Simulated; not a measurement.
# La3AlN: what a guessed cell relaxes into, part 3 of 3

The task: take a trial cell of La3AlN to zero force and stress.

DFT PBE, scalar-relativistic, plane waves, PAW. The steps go on from the part before.

## (5) Final relaxation

The end of the coarse run is made exact in the group found at a tolerance of 0.06 Å and reduced to its primitive cell.

The input, input.yaml:

```yaml
crystal:
  lattice:
    - [6.7408839234, 0.0, 0.0]
    - [-3.3704419617, 5.8377767216, 0.0]
    - [0.0, 0.0, 3.6369898148]
  atoms:
    - { symbol: La, position: [0.5, 0.0, 0.0] }
    - { symbol: La, position: [0.0, 0.5, 0.0] }
    - { symbol: La, position: [0.5, 0.5, 0.0] }
    - { symbol: Al, position: [0.0, 0.0, 0.0] }
    - { symbol: "N", position: [0.0, 0.0, 0.5] }
basis:
  ecutwfc: 420
kpoints:
  mp_grid: { grid: [6, 6, 10] }
hamiltonian:
  xc: pbe
scf:
  occupations: { method: gaussian, width: 0.1 }
output:
  forces: true
  stress: true
  eigenvalues: true
  write_density: true
  write_potential: true
  elf: true
  volumetric_format: npy
relax:
  adjacent_minimum: "off"
  f_tol: 0.01
  max_steps: 80
  cell: { stress_tol: 0.05 }
```

Started as:

```
$ dft run input.yaml --threads 1 --pin off --max-ram 2560MiB --backend cpu --events-out ev --progress --plain --runs-dir out
```

What it wrote:

```text
Warning: RAYON_NUM_THREADS=1 ignored (pool sized by the plan → 1); use --threads N
Engine: dft, x86_64-unknown-linux-gnu
Pseudopotentials: kind: paw
Pseudopotential: La, paw, valence charge 11, recommended cutoff 420 eV (normal), La.paw
Pseudopotential: Al, paw, valence charge 3, recommended cutoff 420 eV (normal), Al.paw
Pseudopotential: N, paw, valence charge 5, recommended cutoff 420 eV (normal), N.paw
Functional definition: PBE
  parameter kappa = 0.804
  parameter beta = 0.06672455060314922
  exchange = pbe_x(kappa = kappa, mu = beta*pi^2/3)
  correlation = pbe_c(beta = beta)
Crystal: 5 atoms, lattice volume = 143.122 Å³
Basis set: ecut = 420 eV, 2785 PW (Γ), exchange–correlation on 96×96×50 points (8 copies of the dense FFT grid, shifted against one another)
Bands: 26, of which v1, the nominal top of the filled ones, is band 21 counted from 1 (20 counted from 0)
Symmetry: 24 space group operations
Space group: P6/mmm (ITA 191), of the structure as read, at distance tolerance 5.2e-5 Å
k-points: 42 of 360
Non-local potential: La, projectors of the file, l = 0: 3, l = 1: 2, l = 2: 2, l = 3: 3
Non-local potential: Al, projectors of the file, l = 0: 2, l = 1: 2, l = 2: 1
Non-local potential: N, projectors of the file, l = 0: 2, l = 1: 2, l = 2: 1
PAW form: soft (Blöchl's): semilocal exchange-correlation on the pseudo side does not see the compensation charge
PAW one-centre angular grid: La, 590 points (default); XC on 64 Gauss nodes
PAW one-centre angular grid: Al, 110 points (default); XC on 64 Gauss nodes
PAW one-centre angular grid: N, 110 points (default); XC on 64 Gauss nodes
Initial density: superposition of atomic densities (neutral atoms: chi_scale 0, normalization atom), corrected by the library's trained network
Initial wavefunctions: pseudopotential atomic-orbital guess
Functional: x = pbe(κ = 0.804, μ = 0.2195149727645171), c = pbe(β = 0.06672455060314922)
SCF iter   1: F=—  HF=-19670.048718 eV  |F-HF|=—  |Δ(HF+E_count)|=         —  Δρ=7.22e-3  dr2=1.36e-1  ethr=1.77e-3  ⟨swp⟩=5.6  Hψ=5310  notcnv=0
preconditioner: auto → Kerker (q_TF=auto, 2.215 Å⁻¹)  [metal: Δε(μ)=0.016 eV  Ē_g=10.957 eV  σ=0.100 eV  W_gap=0.09  n_scr=32 (ndim 8)  ℏωp=18.4 eV  f_vac=0.000  D(μ)=4.36/eV (n_scr^D=32)]
SCF iter   2: F=—  HF=-19670.037513 eV  |F-HF|=—  |Δ(HF+E_count)|=   1.12e-2  Δρ=4.58e-3  dr2=3.53e-2  ethr=3.31e-4  ⟨swp⟩=2.6  Hψ=1967  notcnv=0  defer=5
SCF iter   3: F=—  HF=-19670.034159 eV  |F-HF|=—  |Δ(HF+E_count)|=   3.35e-3  Δρ=1.97e-3  dr2=9.43e-3  ethr=8.62e-5  ⟨swp⟩=2.0  Hψ=1404  notcnv=0  defer=5
SCF iter   4: F=—  HF=-19670.033600 eV  |F-HF|=—  |Δ(HF+E_count)|=   5.59e-4  Δρ=4.65e-4  dr2=7.82e-4  ethr=2.30e-5  ⟨swp⟩=2.5  Hψ=1799  notcnv=0  defer=5
SCF iter   5: F=—  HF=-19670.033522 eV  |F-HF|=—  |Δ(HF+E_count)|=   7.74e-5  Δρ=1.36e-4  dr2=6.29e-5  ethr=1.91e-6  ⟨swp⟩=1.8  Hψ=1355  notcnv=0  defer=5
SCF iter   6: F=—  HF=-19670.033624 eV  |F-HF|=—  |Δ(HF+E_count)|=   1.02e-4  Δρ=3.26e-5  dr2=2.50e-6  ethr=1.54e-7  ⟨swp⟩=2.0  Hψ=1481  notcnv=0  defer=7
SCF iter   7: F=—  HF=-19670.033625 eV  |F-HF|=—  |Δ(HF+E_count)|=   7.81e-7  Δρ=8.71e-6  dr2=1.60e-7  ethr=6.10e-9  ⟨swp⟩=2.3  Hψ=1771  notcnv=0  defer=7
SCF iter   8: F=-19670.033625 eV  HF=-19670.033625 eV  |F-HF|=2.61e-9  |Δ(HF+E_count)|=   1.75e-8  Δρ=2.50e-6  dr2=1.19e-8  ethr=2.44e-10  ⟨swp⟩=14.9  Hψ=8975  notcnv=0
SCF 1 converged in 8 iterations: F = -19670.033625 eV  dr2 = 1.19e-8
relax step   1: F+E_penalty+E_count = -19670.03362469 eV  Δ(F+E_penalty+E_count) = +0.000e0 eV  max|allowed force component| = 3.997e-30 eV/Å  Δτ_max = 0.0000 Å  P = -0.279 GPa  Ω = 143.122 Å³  (8 SCF iters, dr2 threshold 1.00e-7 eV, accepted)
Crystal: 5 atoms, lattice volume = 141.799 Å³
Initial density: handed on by an earlier stage of this run
Initial wavefunctions: those handed on with the density
iter 1 solved again at ethr=1.44e-5 eV; its pass at ethr=3.10e-3 eV (dr2=5.91e-3 eV) is discarded
SCF iter   1: F=—  HF=-19670.037462 eV  |F-HF|=—  |Δ(HF+E_count)|=         —  Δρ=1.35e-3  dr2=6.24e-3  ethr=1.44e-5  ⟨swp⟩=2.4  Hψ=7343  notcnv=0
preconditioner: auto → Kerker (q_TF=auto, 2.219 Å⁻¹)  [metal: Δε(μ)=0.028 eV  Ē_g=10.965 eV  σ=0.100 eV  W_gap=0.15  n_scr=32 (ndim 8)  ℏωp=18.4 eV  f_vac=0.000  D(μ)=4.20/eV (n_scr^D=32)]
SCF iter   2: F=—  HF=-19670.036665 eV  |F-HF|=—  |Δ(HF+E_count)|=   7.97e-4  Δρ=8.30e-4  dr2=1.14e-3  ethr=1.44e-5  ⟨swp⟩=2.0  Hψ=1335  notcnv=0
SCF iter   3: F=—  HF=-19670.036479 eV  |F-HF|=—  |Δ(HF+E_count)|=   1.85e-4  Δρ=3.39e-4  dr2=4.68e-4  ethr=2.77e-6  ⟨swp⟩=2.0  Hψ=1317  notcnv=0
SCF iter   4: F=—  HF=-19670.036492 eV  |F-HF|=—  |Δ(HF+E_count)|=   1.22e-5  Δρ=1.58e-4  dr2=1.09e-4  ethr=1.14e-6  ⟨swp⟩=1.0  Hψ=1092  notcnv=0
SCF iter   5: F=—  HF=-19670.036469 eV  |F-HF|=—  |Δ(HF+E_count)|=   2.25e-5  Δρ=3.56e-5  dr2=4.33e-6  ethr=2.67e-7  ⟨swp⟩=2.0  Hψ=1254  notcnv=0
SCF iter   6: F=-19670.036469 eV  HF=-19670.036469 eV  |F-HF|=2.91e-8  |Δ(HF+E_count)|=   6.33e-7  Δρ=6.73e-6  dr2=1.19e-7  ethr=1.22e-9  ⟨swp⟩=11.2  Hψ=10282  notcnv=0
SCF 2 converged in 6 iterations: F = -19670.036469 eV  dr2 = 1.19e-7
  Residual-converged pass: ⟨swp⟩=1.0  Hψ=1262  notcnv=0  max |occ|·‖R‖ = 7.0e-9 eV (tolerance 1.0e-8 eV)  dr2=1.19e-7  dr2_onsite=5.13e-9  max |Δocc| = 2.1e-11
relax step   2: F+E_penalty+E_count = -19670.03646850 eV  Δ(F+E_penalty+E_count) = -2.844e-3 eV  max|allowed force component| = 3.839e-30 eV/Å  Δτ_max = 0.0000 Å  P = +0.027 GPa  Ω = 141.799 Å³  energy of the carried Pulay correction = +5.557e-4 eV  (6 SCF iters, dr2 threshold 5.00e-7 eV, accepted)
Crystal: 5 atoms, lattice volume = 141.707 Å³
Basis set: ecut = 420 eV, 2761 PW (Γ), exchange–correlation on 96×96×50 points (8 copies of the dense FFT grid, shifted against one another)
iter 1 solved again at ethr=4.70e-7 eV; its pass at ethr=3.10e-3 eV (dr2=1.93e-4 eV) is discarded
SCF iter   1: F=—  HF=-19670.036544 eV  |F-HF|=—  |Δ(HF+E_count)|=         —  Δρ=2.77e-4  dr2=2.07e-4  ethr=4.70e-7  ⟨swp⟩=2.4  Hψ=6977  notcnv=0
preconditioner: auto → Kerker (q_TF=auto, 2.219 Å⁻¹)  [metal: Δε(μ)=0.042 eV  Ē_g=10.969 eV  σ=0.100 eV  W_gap=0.23  n_scr=32 (ndim 8)  ℏωp=18.5 eV  f_vac=0.000  D(μ)=4.17/eV (n_scr^D=32)]
SCF iter   2: F=—  HF=-19670.036515 eV  |F-HF|=—  |Δ(HF+E_count)|=   2.90e-5  Δρ=1.63e-4  dr2=5.27e-5  ethr=4.70e-7  ⟨swp⟩=2.0  Hψ=1368  notcnv=0
SCF iter   3: F=—  HF=-19670.036610 eV  |F-HF|=—  |Δ(HF+E_count)|=   9.52e-5  Δρ=6.76e-5  dr2=1.52e-5  ethr=1.28e-7  ⟨swp⟩=2.0  Hψ=1524  notcnv=0
SCF iter   4: F=—  HF=-19670.036606 eV  |F-HF|=—  |Δ(HF+E_count)|=   3.96e-6  Δρ=2.07e-5  dr2=1.40e-6  ethr=3.71e-8  ⟨swp⟩=1.7  Hψ=1302  notcnv=0
SCF iter   5: F=-19670.036606 eV  HF=-19670.036606 eV  |F-HF|=7.74e-9  |Δ(HF+E_count)|=   3.26e-7  Δρ=3.80e-6  dr2=4.03e-8  ethr=1.88e-10  ⟨swp⟩=8.5  Hψ=8740  notcnv=0
SCF 3 converged in 5 iterations: F = -19670.036606 eV  dr2 = 4.03e-8
relax step   3: F+E_penalty+E_count = -19670.03660580 eV  Δ(F+E_penalty+E_count) = -1.373e-4 eV  max|allowed force component| = 4.702e-29 eV/Å  Δτ_max = 0.0000 Å  P = +0.032 GPa  Ω = 141.707 Å³  energy of the carried Pulay correction = +5.905e-4 eV  (5 SCF iters, dr2 threshold 7.71e-8 eV, accepted)
Crystal: 5 atoms, lattice volume = 141.785 Å³
iter 1 solved again at ethr=5.99e-8 eV; its pass at ethr=3.10e-3 eV (dr2=2.46e-5 eV) is discarded
SCF iter   1: F=—  HF=-19670.036489 eV  |F-HF|=—  |Δ(HF+E_count)|=         —  Δρ=1.05e-4  dr2=2.69e-5  ethr=5.99e-8  ⟨swp⟩=2.6  Hψ=7380  notcnv=0
preconditioner: auto → Kerker (q_TF=auto, 2.219 Å⁻¹)  [metal: Δε(μ)=0.040 eV  Ē_g=10.969 eV  σ=0.100 eV  W_gap=0.22  n_scr=32 (ndim 8)  ℏωp=18.4 eV  f_vac=0.000  D(μ)=4.15/eV (n_scr^D=32)]
SCF iter   2: F=—  HF=-19670.036591 eV  |F-HF|=—  |Δ(HF+E_count)|=   1.02e-4  Δρ=5.58e-5  dr2=1.32e-5  ethr=5.99e-8  ⟨swp⟩=2.0  Hψ=1343  notcnv=0
SCF iter   3: F=—  HF=-19670.036590 eV  |F-HF|=—  |Δ(HF+E_count)|=   1.47e-7  Δρ=3.28e-5  dr2=3.49e-6  ethr=3.22e-8  ⟨swp⟩=2.0  Hψ=1210  notcnv=0
SCF iter   4: F=—  HF=-19670.036589 eV  |F-HF|=—  |Δ(HF+E_count)|=   9.84e-7  Δρ=6.73e-6  dr2=8.89e-8  ethr=8.51e-9  ⟨swp⟩=2.0  Hψ=1520  notcnv=0
SCF iter   5: F=-19670.036589 eV  HF=-19670.036589 eV  |F-HF|=1.24e-9  |Δ(HF+E_count)|=   6.10e-9  Δρ=1.90e-6  dr2=7.40e-9  ethr=4.38e-11  ⟨swp⟩=8.8  Hψ=7497  notcnv=0
SCF 4 converged in 5 iterations: F = -19670.036589 eV  dr2 = 7.40e-9
relax step   4: F+E_penalty+E_count = -19670.03658947 eV  Δ(F+E_penalty+E_count) = +1.633e-5 eV  max|allowed force component| = 5.469e-30 eV/Å  Δτ_max = 0.0000 Å  P = -0.001 GPa  Ω = 141.785 Å³  energy of the carried Pulay correction = +5.544e-4 eV  (5 SCF iters, dr2 threshold 1.80e-8 eV, accepted)
Basis set: ecut = 420 eV, 2761 PW (Γ), exchange–correlation on 90×90×50 points (8 copies of the dense FFT grid, shifted against one another)
Initial wavefunctions: pseudopotential atomic-orbital guess (no wavefunctions were taken with the density)
iter 1 solved again at ethr=1.49e-6 eV; its pass at ethr=3.10e-3 eV (dr2=6.10e-4 eV) is discarded
SCF iter   1: F=—  HF=-19670.036020 eV  |F-HF|=—  |Δ(HF+E_count)|=         —  Δρ=2.05e-5  dr2=1.78e-7  ethr=1.49e-6  ⟨swp⟩=4.1  Hψ=8213  notcnv=0
eigensolver tolerance schedule: the retry pair's looser diagonalisation over-reported the residual by 3430.14 of it (diagonalisation noise at an unbounded share of the residual, at the tolerance the schedule requests for it); recorded, not acted on — ethr = c·dr2/N_el stays at c = 1.0e-1
preconditioner: auto → Kerker (q_TF=auto, 2.219 Å⁻¹)  [metal: Δε(μ)=0.041 eV  Ē_g=10.970 eV  σ=0.100 eV  W_gap=0.23  n_scr=32 (ndim 8)  ℏωp=18.4 eV  f_vac=0.000  D(μ)=4.16/eV (n_scr^D=32)]
SCF iter   2: F=—  HF=-19670.036075 eV  |F-HF|=—  |Δ(HF+E_count)|=   5.56e-5  Δρ=1.09e-5  dr2=9.90e-8  ethr=4.34e-10  ⟨swp⟩=3.1  Hψ=2782  notcnv=0
SCF iter   3: F=—  HF=-19670.036076 eV  |F-HF|=—  |Δ(HF+E_count)|=   6.51e-8  Δρ=6.55e-6  dr2=1.19e-8  ethr=2.41e-10  ⟨swp⟩=2.0  Hψ=1254  notcnv=0
SCF iter   4: F=—  HF=-19670.036076 eV  |F-HF|=—  |Δ(HF+E_count)|=   4.88e-8  Δρ=1.28e-6  dr2=3.09e-9  ethr=2.89e-11  ⟨swp⟩=2.0  Hψ=1495  notcnv=0
SCF iter   5: F=—  HF=-19670.036076 eV  |F-HF|=—  |Δ(HF+E_count)|=  1.53e-10  Δρ=3.14e-7  dr2=1.67e-10  ethr=7.54e-12  ⟨swp⟩=2.0  Hψ=1363  notcnv=0
SCF iter   6: F=-19670.036076 eV  HF=-19670.036076 eV  |F-HF|=3.64e-12  |Δ(HF+E_count)|=  2.18e-11  Δρ=5.99e-8  dr2=9.31e-12  ethr=1.00e-12  ⟨swp⟩=7.4  Hψ=5925  notcnv=0
SCF 5 converged in 6 iterations: F = -19670.036076 eV  dr2 = 9.31e-12
relax step   5: F+E_penalty+E_count = -19670.03607559 eV  Δ(F+E_penalty+E_count) = +5.139e-4 eV  max|allowed force component| = 1.133e-29 eV/Å  Δτ_max = 0.0000 Å  P = -0.007 GPa  Ω = 141.785 Å³  stress off target by 8.10e-3 GPa  SCF on the basis re-selected at this cell (its energy is not comparable with the rows above)  (6 SCF iters)
basis re-selected at this cell: Δ(F+E_penalty+E_count) = +5.139e-4 eV, ΔP = -0.006 GPa vs the last step (what re-selecting the basis moved, of the pressure what is left beyond the Pulay correction that the steps carried, after the strain that the cell walked since its last selection, with what the two solves' SCF thresholds leave and, on support functions, any second-order correction that the steps lacked; it is no measure of the basis error at this ecutwfc). The dense FFT grid was sized anew with the basis: this SCF ran on 45×45×25 points, the steps before it on 48×48×25, so part of this shift can come from that change (see relax.cell in the input reference). This SCF's stress stands 8.10e-3 GPa from its target on what of the cell is left free (relax.cell.stress_tol is 5.00e-2 GPa) and its largest allowed force component is 1.13e-29 eV/Å (relax.f_tol is 1.00e-2 eV/Å): within both
SCF converged after 6 iterations
Free energy (F): -19670.036076 eV
Harris-Foulkes:  -19670.036076 eV  (|F-HF|=3.64e-12)
Internal energy: -19670.015292 eV  (E = F + TS)
E sigma→0 (E₀):  -19670.025684 eV
Entropy (-TS):   -0.020784 eV (-4.157 meV/atom)
Fermi energy:    9.745247 eV
--- Per-component energies (eV) ---
  E_band       = -154.432691
  E_kinetic    = 731.434444
  E_local      = -1331.354479  (includes V_loc(G=0)·N_el)
  E_nonlocal   = 341.042149
  E_hartree    = 430.756375
  E_xc         = -517.111128
  E_vxc        = -547.087943  (∫ρ·V_xc dr)
  E_paw        = -16841.521736  (= ΣΔE_a)
  E_vpaw       = -209.979712  (= ΣTr[D̂ρ^β])
  E_aug_tail   = 0.000084  (compensation charges beyond the density's cutoff)
  E_ewald      = -2483.261000
  E_smearing   = -0.020784  (= −TS)
  E_closure    = 0.000000  (closes the sum)
  Σ components = -19670.036076   (vs F -19670.036076, Δ=0.00e0)
--- Forces (eV/Å), atoms counted from 1 ---
  atom   1  La     0.00000000     0.00000000     0.00000000
  atom   2  La     0.00000000     0.00000000     0.00000000
  atom   3  La     0.00000000     0.00000000     0.00000000
  atom   4  Al     0.00000000    -0.00000000     0.00000000
  atom   5  N      0.00000000     0.00000000     0.00000000
  max |Σ_I F_I| component: 2.75e-29 eV/Å
--- Stress (GPa, compression-positive) ---
       -0.008099       0.000000       0.000000
       -0.000000      -0.008099       0.000000
        0.000000       0.000000      -0.004145
  P = ⅓ Tr σ = -0.0068 GPa (-0.068 kbar)
--- Band table (eV; the first three rows and the last of 42) ---
  k-point 0: bands = ["-23.2913", "-22.9686", "-22.9686", "-8.1541", "-7.4338", "-7.4338", "-6.5400", "-6.2520", "-6.2520", "-6.2302", "-5.8899", "-5.8899", "-4.6387", "5.4272", "6.6054", "6.6054", "6.9107", "7.4392", "8.6205", "8.8635", "8.8635", "10.0389", "10.0389", "10.8397", "11.0109", "11.1854"]
  k-point 1: bands = ["-23.2827", "-22.9605", "-22.9605", "-8.1404", "-7.4217", "-7.4217", "-6.6437", "-6.3414", "-6.3414", "-6.2222", "-5.8824", "-5.8824", "-4.5957", "4.9845", "6.6290", "6.6290", "7.2883", "7.6311", "8.8342", "8.9296", "8.9296", "10.0927", "10.3246", "10.3246", "11.0164", "11.0550"]
  k-point 2: bands = ["-23.2600", "-22.9393", "-22.9393", "-8.1042", "-7.3898", "-7.3898", "-6.9030", "-6.5675", "-6.5675", "-6.2013", "-5.8626", "-5.8626", "-4.4804", "4.2175", "6.6850", "6.6850", "7.8135", "8.1436", "9.0744", "9.0906", "9.0906", "9.5089", "10.6837", "10.6837", "11.0249", "11.0249"]
  k-point 41: bands = ["-23.0453", "-23.0453", "-22.8839", "-7.3174", "-7.3174", "-7.2405", "-7.2405", "-7.1184", "-7.0830", "-6.5004", "-6.5004", "-6.1125", "-4.1669", "3.1647", "7.1489", "7.1489", "8.7278", "8.7278", "8.9892", "8.9892", "9.3307", "10.3201", "10.3201", "10.4692", "10.7841", "10.7841"]
--- Relaxed structure (4 steps of the walk, 4 accepted, 1 SCFs on fresh bases) ---
  F+E_penalty+E_count = -19670.03607559 eV   max|allowed force component| = 1.133e-29 eV/Å   (the final SCF, on the basis selected at the relaxed cell)
  cell:  # Å, volume = 141.7847 Å³
    - [6.704007474355521, 0.0, 0.0]
    - [-3.3520037371777605, 5.805840779952636, 0.0]
    - [0.0, 0.0, 3.6427543891240663]
  atoms:
    - { symbol: La, position: [0.49999999999999994, -2.264896567403356e-36, 0.0] }
    - { symbol: La, position: [0.0, 0.49999999999999994, 0.0] }
    - { symbol: La, position: [0.49999999999999994, 0.49999999999999994, 0.0] }
    - { symbol: Al, position: [-8.003204380651429e-37, 5.272945540991218e-37, 0.0] }
    - { symbol: N, position: [-8.217988313074696e-37, 4.8433776761446836e-37, 0.49999999999999994] }
```

It took 3.5 min on 1 thread of Intel Xeon at 2.50GHz (Skylake/Cascade Lake), shared host; peak memory 0.52 GiB.

Step by step:

| step | E - E(step 1) (eV/cell) | largest force component (eV/Å) | pressure (GPa) | volume (Å³) |
| --- | --- | --- | --- | --- |
| 1 | 0.0000 | 0.0000 | -0.28 | 143.12 |
| 2 | -0.0028 | 0.0000 | 0.03 | 141.80 |
| 3 | -0.0030 | 0.0000 | 0.03 | 141.71 |
| 4 | -0.0030 | 0.0000 | 0.00 | 141.78 |
| 5 | -0.0025 | 0.0000 | -0.01 | 141.78 |

Step 1 is the start. Step 5 repeats the geometry before it on a plane-wave basis chosen anew for that cell, so its energy need not be comparable with the rows above.

|  | before | after | change |
| --- | --- | --- | --- |
| a (Å) | 6.741 | 6.704 | -0.5 % |
| b (Å) | 6.741 | 6.704 | -0.5 % |
| c (Å) | 3.637 | 3.643 | +0.2 % |
| volume (Å³/atom) | 28.62 | 28.36 | -0.9 % |
| shortest distance (Å) | 1.818 | 1.821 | +0.2 % |
| space group (0.01 Å) | P6/mmm | P6/mmm | same |

Forces and stress were held to the start's 24 operations: a distortion of lower symmetry was not tested.

Density in a lattice plane of the grid's cell (edges 6.70 and 3.64 Å, at 0.000 of the third edge), which holds La and Al and N.

Values in e/Å³, 6 rows by 12 columns:
```
0.26 0.24 0.14 0.10 0.29 1.26 1.68 1.26 0.29 0.10 0.14 0.24
1.89 0.76 0.16 0.06 0.07 0.22 0.39 0.22 0.07 0.06 0.16 0.76
3.66 1.66 0.21 0.05 0.05 0.07 0.10 0.07 0.05 0.05 0.21 1.66
1.89 0.76 0.16 0.06 0.07 0.22 0.39 0.22 0.07 0.06 0.16 0.76
0.26 0.24 0.14 0.10 0.29 1.26 1.68 1.26 0.29 0.10 0.14 0.24
0.06 0.11 0.16 0.14 0.56 1.64 1.33 1.64 0.56 0.14 0.16 0.11
```
Columns run along the first of these edges and rows up along the second, over one cell in 12 and 6 even steps from the bottom left corner. Atoms in the plane (fractional): La at (0.50, 0.00), Al at (1.00, 0.00), N at (1.00, 0.50).

ELF in the same plane.

Ten even steps from ' ' (0.01) to '@' (0.87):
```
    ..==++==::::++@@%%++--++%%@@++::::==++==..  
****++====--....::**@@@@@@@@@@**::....--====++**
@@@@%%**--::..    ::++##%%##++::    ..::--**%%@@
##%%@@##++::..      ..::::::..      ..::++##@@%%
  ==%%%%++::....      ......      ....::++%%%%==
##%%@@##++::..      ..::::::..      ..::++##@@%%
@@@@%%**--::..    ::++##%%##++::    ..::--**%%@@
****++====--....::**@@@@@@@@@@**::....--====++**
    ..==++==::::++@@%%++--++%%@@++::::==++==..  
..    ==##++----##@@##..  ..##@@##----++##==    
```
Columns run along the first of these edges and rows up along the second, over one cell in 24 and 10 even steps from the bottom left corner. Atoms in the plane (fractional): La at (0.50, 0.00), Al at (1.00, 0.00), N at (1.00, 0.50).

Both are smooth fields of the valence electrons: close to the nuclei they are not physical.

The highest ELF values outside the cores: 0.88 on the N–Al line, 0.7 Å from N; 0.75 between the atoms, 2.6 Å from La; 0.67 beside Al, off the lines to its neighbours, 1.2 Å from Al.

## (6) Variant: mp_grid.grid [5, 5, 8], occupations.width 0.005

The input, input.yaml:

```yaml
crystal:
  lattice:
    - [6.7040074744, 0.0, 0.0]
    - [-3.3520037372, 5.80584078, 0.0]
    - [0.0, 0.0, 3.6427543891]
  atoms:
    - { symbol: La, position: [0.5, 0.0, 0.0] }
    - { symbol: La, position: [0.0, 0.5, 0.0] }
    - { symbol: La, position: [0.5, 0.5, 0.0] }
    - { symbol: Al, position: [0.0, 0.0, 0.0] }
    - { symbol: "N", position: [0.0, 0.0, 0.5] }
basis:
  ecutwfc: 420
kpoints:
  mp_grid: { grid: [5, 5, 8] }
hamiltonian:
  xc: pbe
scf:
  occupations: { method: gaussian, width: 0.005 }
output:
  forces: true
  eigenvalues: true
  stress: true
```

Started as:

```
$ dft run input.yaml --threads 1 --pin off --max-ram 2560MiB --backend cpu --events-out ev --progress --plain --runs-dir out
```

What it wrote (excerpt; [...] marks lines left out):

```text
Warning: RAYON_NUM_THREADS=1 ignored (pool sized by the plan → 1); use --threads N
[...]
[... 5 set-up lines as earlier in the session ...]
[...]
Crystal: 5 atoms, lattice volume = 141.785 Å³
[...]
  atom   2  La    -0.00000000     0.00000000     0.00000000
  atom   3  La     0.00000000     0.00000000     0.00000000
  atom   4  Al    -0.00000000    -0.00000000     0.00000000
  atom   5  N     -0.00000000     0.00000000     0.00000000
[...]
--- Stress (GPa, compression-positive) ---
        0.262037      -0.000000       0.000000
        0.000000       0.262037       0.000000
        0.000000       0.000000      -0.437030
  P = ⅓ Tr σ = 0.0290 GPa (0.290 kbar)
--- Band table (eV; the first three rows and the last of 25) ---
[... band rows left out ...]
[...]
```

Wall time 22 s (1 thread of Intel Xeon at 2.50GHz (Skylake/Cascade Lake), shared host); peak memory 0.43 GiB.

```tsv
run	ending	energy change	pressure (GPa)	gap (eV)	force (eV/Å)	cycles	time
step 5	converged	0	0.0	0.00	0.00	-	3.5 min
variant	converged	+1.1 meV/atom (σ→0)	0.0	0.00	0.00	7	22 s
```

Changing the k-point mesh and smearing moves the energy by +1.1 meV/atom (σ→0 values). More than one kind of setting changed, and this run alone doesn't tell their shares apart.

## (7) What came out

What follows sums up all 3 parts. Changes of volume or cell count from the first structure of part 1.

| quantity | value |
| --- | --- |
| symmetry at the end (tolerance 0.05 Å) | space group P6/mmm (No. 191) |
| conventional cell | a = 6.704 Å, b = 6.704 Å, c = 3.643 Å, α = 90.00°, β = 90.00°, γ = 120.00° |
| volume | 28.36 Å³/atom |
| energy over the elements (uncorrected; H, N, O, F and Cl as molecules) | +0.36 eV/atom |
| gap on the mesh | none (metal) |

In words: The space group P6/mmm (No. 191) is kept, and the volume per atom grows by 5.8 % from the first guess. The formation energy is positive, so the separate elements lie lower. No finished test with a distortion of lower symmetry is shown, so the end may be a saddle point. The runs treat La without spin-orbit coupling. Spin polarisation is off in the runs that give these values; a magnetic solution could lie lower.
